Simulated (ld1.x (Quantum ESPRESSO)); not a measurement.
**A PAW potential for caesium, from input to tests**

Aim: build the potential from the settings below, then test how well it stands in for the atom: other configurations, scattering, ghost states and the plane-wave cutoff that it needs.

Program: ld1.x (Quantum ESPRESSO) 7.5. Reference atom: LDA (PW92), scalar-relativistic, spherical and spin-unpolarised. All values are calculated.

## 1. Starting point

The settings as typed:

```json
{
 "element": "caesium (Cs, Z = 55)",
 "type": "PAW",
 "frozen core": "[Kr] 4d10",
 "valence charge": "9",
 "reference configuration": "5s2 5p6 5d0 6s0 6p1",
 "partial waves": "5s (bound): rcut 2.20, rcutus 2.65 bohr; 6s (bound, empty): rcut 2.20, rcutus 2.65 bohr; 5p (bound): rcut 3.40, rcutus 4.50 bohr; 6p (bound): rcut 3.40, rcutus 4.50 bohr; 5d (bound, empty): rcut 3.65, rcutus 4.75 bohr; 5d channel at 1.7 Ry: rcut 3.65, rcutus 4.75 bohr",
 "local potential": "all-electron potential smoothed inside 2.15 bohr (lloc = -1)",
 "core correction": "Bessel-smoothed model core, default radius (core density twice the valence density)",
 "augmentation charge": "PSQ, inside the norm-conserving radii"
}
```

The outer shells as boxes (Hund's rule for the drawing; the calculation is spin-unpolarised):

```
[Kr] core
4d [↑↓][↑↓][↑↓][↑↓][↑↓]
5s [↑↓]
5p [↑↓][↑↓][↑↓]
5d [  ][  ][  ][  ][  ]
6s [  ]
6p [↑ ][  ][  ]
```

## 2. Generation

The input, Cs.in:

```
 &input
   title='Cs', zed=55., rel=1, dft='PW', iswitch=3,
   config='[Xe] 5d0 6s0 6p1',
   nld=3, rlderiv=5.15, eminld=-4.0, emaxld=5.0, deld=0.02
 /
 &inputp
   pseudotype=3, lpaw=.true., tm=.true., lloc=-1, rcloc=2.15,
   nlcc=.true., new_core_ps=.true.,
   which_augfun='PSQ', rmatch_augfun_nc=.true.,
   file_pseudopw='Cs.UPF', file_wfcaegen='ae.wfc', file_wfcncgen='nc.wfc', file_beta='beta', file_chi='chi', file_wfcusgen='us.wfc'
 /
6
5S  1  0   2.00   0.00  2.20  2.65  0.0
6S  2  0   0.00   0.00  2.20  2.65  0.0
5P  2  1   6.00   0.00  3.40  4.50  0.0
6P  3  1   1.00   0.00  3.40  4.50  0.0
5D  3  2   0.00   0.00  3.65  4.75  0.0
5D  3  2   0.00   1.70  3.65  4.75  0.0
 &test
   configts(1)='5s2 5p6 5d0 6s0 6p1'
 /
```

Launch:

```console
$ ld1.x < Cs.in > Cs.out
```

The output, Cs.out (without the banner and most projector matrices):

```text
     Program LD1 v.7.5
     --------------------------- All-electron run ----------------------------

     Cs
     scalar relativistic calculation

     atomic number is 55.00
     dft =PW   lsd =0 sic =0 latt =0  beta=0.20 tr2=1.0E-14
     Exchange-correlation= PW
                           (   1   4   0   0   0   0   0)
     mesh =1251 r(mesh) = 101.25750 a.u. xmin = -7.00 dx = 0.01250
     1 Ry =  13.60569312 eV, c = 137.03599908

     n l     nl                  e(Ry)          e(Ha)          e(eV)
     1 0     1S 1( 2.00)     -2628.5237     -1314.2618    -35762.8864
     2 0     2S 1( 2.00)      -412.4668      -206.2334     -5611.8963
     2 1     2P 1( 6.00)      -370.2086      -185.1043     -5036.9440
     3 0     3S 1( 2.00)       -85.7891       -42.8945     -1167.2196
     3 1     3P 1( 6.00)       -72.1889       -36.0944      -982.1794
     4 0     4S 1( 2.00)       -16.2443        -8.1221      -221.0147
     4 1     4P 1( 6.00)       -11.8905        -5.9452      -161.7783
     3 2     3D 1(10.00)       -52.1711       -26.0855      -709.8238
     5 0     5S 1( 2.00)        -2.0711        -1.0355       -28.1782
     5 1     5P 1( 6.00)        -1.0916        -0.5458       -14.8514
     4 2     4D 1(10.00)        -5.5526        -2.7763       -75.5471
     5 2     5D 1( 0.00)        -0.0894        -0.0447        -1.2162
     6 0     6S 1( 0.00)        -0.2089        -0.1044        -2.8417
     6 1     6P 1( 1.00)        -0.0972        -0.0486        -1.3226

     final scf error:  3.7E-15 reached in  28 iterations

     Etot =  -15561.558049 Ry,   -7780.779025 Ha, -211725.783332 eV

     Ekin =   16392.216673 Ry,    8196.108336 Ha,  223027.469656 eV
     Encl =  -37665.225241 Ry,  -18832.612620 Ha, -512461.496033 eV
     Eh   =    6083.089089 Ry,    3041.544544 Ha,   82764.643381 eV
     Exc  =    -371.638570 Ry,    -185.819285 Ha,   -5056.400337 eV

     normalization and overlap integrals

     s(1S/1S) =  1.000000  <r> =   0.0261  <r2> =    0.0009  r(max) =   0.0169
     s(2S/2S) =  1.000000  <r> =   0.1122  <r2> =    0.0149  r(max) =   0.0947
     s(2P/2P) =  1.000000  <r> =   0.0982  <r2> =    0.0118  r(max) =   0.0765
     s(3S/3S) =  1.000000  <r> =   0.2995  <r2> =    0.1025  r(max) =   0.2739
     s(3P/3P) =  1.000000  <r> =   0.2973  <r2> =    0.1025  r(max) =   0.2672
     s(4S/4S) =  1.000000  <r> =   0.6950  <r2> =    0.5455  r(max) =   0.6409
     s(4P/4P) =  1.000000  <r> =   0.7399  <r2> =    0.6233  r(max) =   0.6738
     s(3D/3D) =  1.000000  <r> =   0.2737  <r2> =    0.0885  r(max) =   0.2215
     s(5S/5S) =  1.000000  <r> =   1.7345  <r2> =    3.3942  r(max) =   1.5375
     s(5P/5P) =  1.000000  <r> =   2.0773  <r2> =    4.9274  r(max) =   1.7641
     s(4D/4D) =  1.000000  <r> =   0.8374  <r2> =    0.8170  r(max) =   0.7172
     s(5D/5D) =  1.000000  <r> =   4.9958  <r2> =   31.7640  r(max) =   3.0577
     s(6S/6S) =  1.000000  <r> =   5.4217  <r2> =   33.5670  r(max) =   4.5049
     s(6P/6P) =  1.000000  <r> =   7.6231  <r2> =   65.8902  r(max) =   6.5546

     ------------------------ End of All-electron run ------------------------

     --------------------- Generating PAW atomic setup --------------------

      Generating local potential from pseudized AE potential:
      Matching radius rcloc =   2.1500

      Local pseudo, rcloc= 2.155 Estimated cut-off energy=     5.33 Ry

      Computing core charge for nlcc:

       r > 1.26 : true rho core
      Core charge pseudized with two Bessel functions
      Integrated core pseudo-charge :  19.22
      Wfc-us  5S rcutus= 2.632  Estimated cut-off energy=     7.81 Ry
      Wfc-us  6S rcutus= 2.632  Estimated cut-off energy=    15.50 Ry
      Wfc-us  5P rcutus= 4.449  Estimated cut-off energy=     4.52 Ry
      Wfc-us  6P rcutus= 4.449  Estimated cut-off energy=     8.47 Ry
      Wfc-us  5D rcutus= 4.795  Estimated cut-off energy=     4.93 Ry
      Wfc-us  5D rcutus= 4.795  Estimated cut-off energy=     6.42 Ry

     Required augmentation: PSQ   radius:    4.750000
      Problem with multipole  5  2:  5  2 l3=  4      0.0000109
      Problem with multipole  6  2:  6  2 l3=  4     -0.0000175

     Q pseudized with Bessel functions
     Expected ecutrho=      69.1214 due to l1=  0   l2=  2

     Estimated PAW energy = -403.276160 Ryd

     The PAW screened D coefficients
     5.32292     2.09233     0.00000     0.00000     0.00000     0.00000
     2.09233     0.79562     0.00000     0.00000     0.00000     0.00000
     0.00000     0.00000    -0.69548     0.54764     0.00000     0.00000
     0.00000     0.00000     0.54764     0.85876     0.00000     0.00000
     0.00000     0.00000     0.00000     0.00000    -0.01707     0.02380
     0.00000     0.00000     0.00000     0.00000     0.02380     0.24572

     The PAW descreened D coefficients (US)
     0.64082    -1.44667     0.00000     0.00000     0.00000     0.00000
    -1.44667    -0.16074     0.00000     0.00000     0.00000     0.00000
     0.00000     0.00000     2.35250     0.27067     0.00000     0.00000
     0.00000     0.00000     0.27067    -1.75596     0.00000     0.00000
     0.00000     0.00000     0.00000     0.00000     0.28921     0.62850
     0.00000     0.00000     0.00000     0.00000     0.62850     1.16743

     ------------------- End of pseudopotential generation -------------------

     [... the all-electron block is printed once more ...]


     Computing logarithmic derivative in   5.13683
     Computing logarithmic derivative in   5.13683
     Computing the partial wave expansion
     R is outside the sphere for l=    0 j= 0.00
     R is outside the sphere for l=    0 j= 0.00
     R is outside the sphere for l=    1 j= 0.00
     R is outside the sphere for l=    1 j= 0.00
     R is outside the sphere for l=    2 j= 0.00
     R is outside the sphere for l=    2 j= 0.00

     ---------------------- Testing the pseudopotential ----------------------

     Cs
     scalar relativistic calculation

     atomic number is 55.00   valence charge is  9.00
     dft = SLA  PW   NOGX NOGC   lsd =0 sic =0 latt =0  beta=0.20 tr2=1.0E-14
     mesh =1251 r(mesh) = 101.25750 xmin = -7.00 dx = 0.01250

     n l     nl             e AE (Ry)        e PS (Ry)    De AE-PS (Ry)
     1 0     5S   1( 2.00)       -2.07106       -2.07106       -0.00001
     2 1     5P   1( 6.00)       -1.09156       -1.09155       -0.00000
     3 2     5D   1( 0.00)       -0.08939       -0.08939       -0.00000
     2 0     6S   1( 0.00)       -0.20886       -0.20886       -0.00000
     3 1     6P   1( 1.00)       -0.09721       -0.09721       -0.00000

     eps = 1.3E-15  iter = 12

     Etot =  -15561.558049 Ry,   -7780.779025 Ha, -211725.783332 eV
     Etotps =  -403.276159 Ry,    -201.638079 Ha,   -5486.851663 eV

     Ekin =      74.542391 Ry,      37.271196 Ha,    1014.200898 eV
     Encl =    -137.727713 Ry,     -68.863856 Ha,   -1873.880997 eV
     Ehrt =      31.547750 Ry,      15.773875 Ha,     429.229011 eV
     Ecxc =    -371.638587 Ry,    -185.819294 Ha,   -5056.400574 eV
     (Ecc =     -45.325880 Ry,     -22.662940 Ha,    -616.690016 eV)

     ---------------------- End of pseudopotential test ----------------------
```

It took 1.2 s on 1 thread of Neoverse-V1, shared host. (Generation and the later configuration tests together.)

All-electron and pseudo partial waves u(r) = r·R(r), from the program's wave files:

```tsv
r (bohr)	5d AE	5d PS
0.238	0.0779	0.0006
0.475	-0.1254	0.0046
0.712	-0.1552	0.0151
0.950	-0.0561	0.0341
1.188	0.0711	0.0626
1.425	0.1843	0.0999
1.662	0.2732	0.1447
1.900	0.3388	0.1943
2.137	0.3843	0.2452
2.375	0.4143	0.2942
2.612	0.4323	0.3377
2.850	0.4415	0.3736
3.088	0.4439	0.4000
3.325	0.4415	0.4164
3.562	0.4357	0.4236
3.800	0.4276	0.4232
4.037	0.4181	0.4172
4.275	0.4077	0.4078
4.512	0.3969	0.3970
4.750	0.3859	0.3859
4.988	0.3748	0.3748
5.225	0.3638	0.3638
5.462	0.3529	0.3529
5.700	0.3419	0.3419
5.938	0.3309	0.3309
6.175	0.3200	0.3200
```

## 3. Transferability test

The input, Cs.test.in:

```
 &input
   title='Cs', zed=55., rel=1, dft='PW', iswitch=2,
   config='[Xe] 5d0 6s0 6p1'
 /
 &test
   file_pseudo='Cs.UPF', nconf=10,
   configts(1)='5s2 5p6 5d0 6s0 6p1',
   configts(2)='5s2 5p6 5d0 6s1 6p0',
   configts(3)='5s2 5p6 5d0 6s0 6p0',
   configts(4)='5s2 5p6 5d0 6s0.5 6p0',
   configts(5)='5s2 5p6 5d1 6s0 6p0',
   configts(6)='5s1 5p6 5d0 6s1 6p0',
   configts(7)='5s2 5p6 5d0.5 6s0.5 6p0',
   configts(8)='5s2 5p5 5d0 6s1 6p0',
   configts(9)='5s2 5p6 5d0 6s0 6p1', lsdts(9)=1,
   configts(10)='5s2 5p6 5d0 6s1 6p0', lsdts(10)=1
 /
```

Launch:

```console
$ ld1.x < Cs.test.in > Cs.test.out
```

Cs.test.out, the pseudopotential blocks:

```text
     ---------------------- Testing the pseudopotential ----------------------

     Cs
     scalar relativistic calculation

     atomic number is 55.00   valence charge is  9.00
     dft =SLA  PW   NOGX NOGC   lsd =0 sic =0 latt =0  beta=0.20 tr2=1.0E-14
     mesh =1251 r(mesh) = 101.25750 xmin = -7.00 dx = 0.01250

     n l     nl             e AE (Ry)        e PS (Ry)    De AE-PS (Ry)
     1 0     5S   1( 2.00)       -2.07106       -2.07106       -0.00001
     2 1     5P   1( 6.00)       -1.09156       -1.09155       -0.00000
     3 2     5D   1( 0.00)       -0.08939       -0.08939       -0.00000
     2 0     6S   1( 0.00)       -0.20886       -0.20886       -0.00000
     3 1     6P   1( 1.00)       -0.09721       -0.09721       -0.00000

     eps = 8.4E-19  iter = 13

     Etot =  -15561.558049 Ry,   -7780.779025 Ha, -211725.783332 eV
     Etotps =  -403.276159 Ry,    -201.638079 Ha,   -5486.851663 eV

     Ekin =      74.542391 Ry,      37.271195 Ha,    1014.200896 eV
     Encl =    -137.727713 Ry,     -68.863856 Ha,   -1873.880996 eV
     Ehrt =      31.547750 Ry,      15.773875 Ha,     429.229011 eV
     Ecxc =    -371.638587 Ry,    -185.819294 Ha,   -5056.400574 eV
     (Ecc =     -45.325880 Ry,     -22.662940 Ha,    -616.690016 eV)

     ---------------------- End of pseudopotential test ----------------------
```

9 tests gave no usable energy difference (5s2 5p6 5d0 6s1 6p0; 5s2 5p6 5d0 6s0 6p0; 5s2 5p6 5d0 6s0.5 6p0; 5s2 5p6 5d1 6s0 6p0; others); the test run stopped with "negative rho".

## 4. Scattering by logarithmic derivatives

Taken from the files of the generation run. The phase is arctan(r·u′/u) with u = r·R, unwrapped, with energies in Ry. A pole is an energy at which the radial function vanishes at the test radius. The pseudo phase is shifted by a multiple of π to meet the all-electron one at the reference energy. Levels narrower than the energy grid can be missing from the poles. Left out: s, p, where the overlap operator is not positive , so their phases aren't trusted. The last column is the largest difference on the grid between −1 and +1 Ry.

```tsv
channel	radius (bohr)	reference (Ry)	poles AE	poles PS	window around the reference with phases within 0.05 rad (Ry)	largest difference near zero (rad)
d	5.14	-0.09	0.10, 1.68, 4.30	0.10, 1.68, 3.77	below 0.6	0.097
```

Phases (rad) along the scan:

```tsv
E (Ry)	d AE	d PS
-4.00	1.473	1.473
-3.52	1.466	1.466
-3.04	1.458	1.458
-2.56	1.447	1.447
-2.08	1.433	1.433
-1.60	1.413	1.413
-1.12	1.380	1.379
-0.64	1.306	1.305
-0.16	0.525	0.523
0.32	-1.781	-1.788
0.80	-3.530	-3.627
1.28	-4.591	-4.594
1.76	-4.729	-4.729
2.24	-4.838	-4.846
2.72	-5.282	-5.824
3.20	-7.597	-7.722
3.68	-7.778	-7.839
4.16	-7.840	-7.913
4.64	-7.885	-8.074
```

## 5. Cutoff and ghost test in a Bessel basis

A separate test, outside the generator: the pseudo-atom's Hamiltonian at the reference potential is diagonalised in spherical Bessel functions j_l(qr) that vanish at 20 bohr, with q² up to the cutoff.

No cutoffs are read. The overlap operator is not positive in s, p (lowest eigenvalue -1.041), so the test is not defined there. The ghost test is not conclusive.

## 6. What came out

| quantity | value |
| --- | --- |
| cutoffs | not determined |
| bound ghosts | not determined |
| configuration tests | no usable energy difference |
| largest phase difference near zero energy, channels read | 0.097 rad |
| lowest eigenvalue of the overlap (Bessel basis) | -1.041 (p) |
| density cutoff estimated by the generator | 69 Ry |

What this shows: The overlap operator is not positive definite in s, p, so a plane-wave run would break down once the basis is large enough. The test run broke off, so later configurations gave nothing; no test gave an energy difference. No cutoffs are read. Ghosts could not be judged. Near zero energy the largest phase difference among the channels read is 0.10 rad, in the d channel. All of this concerns the isolated atom, not yet a solid.
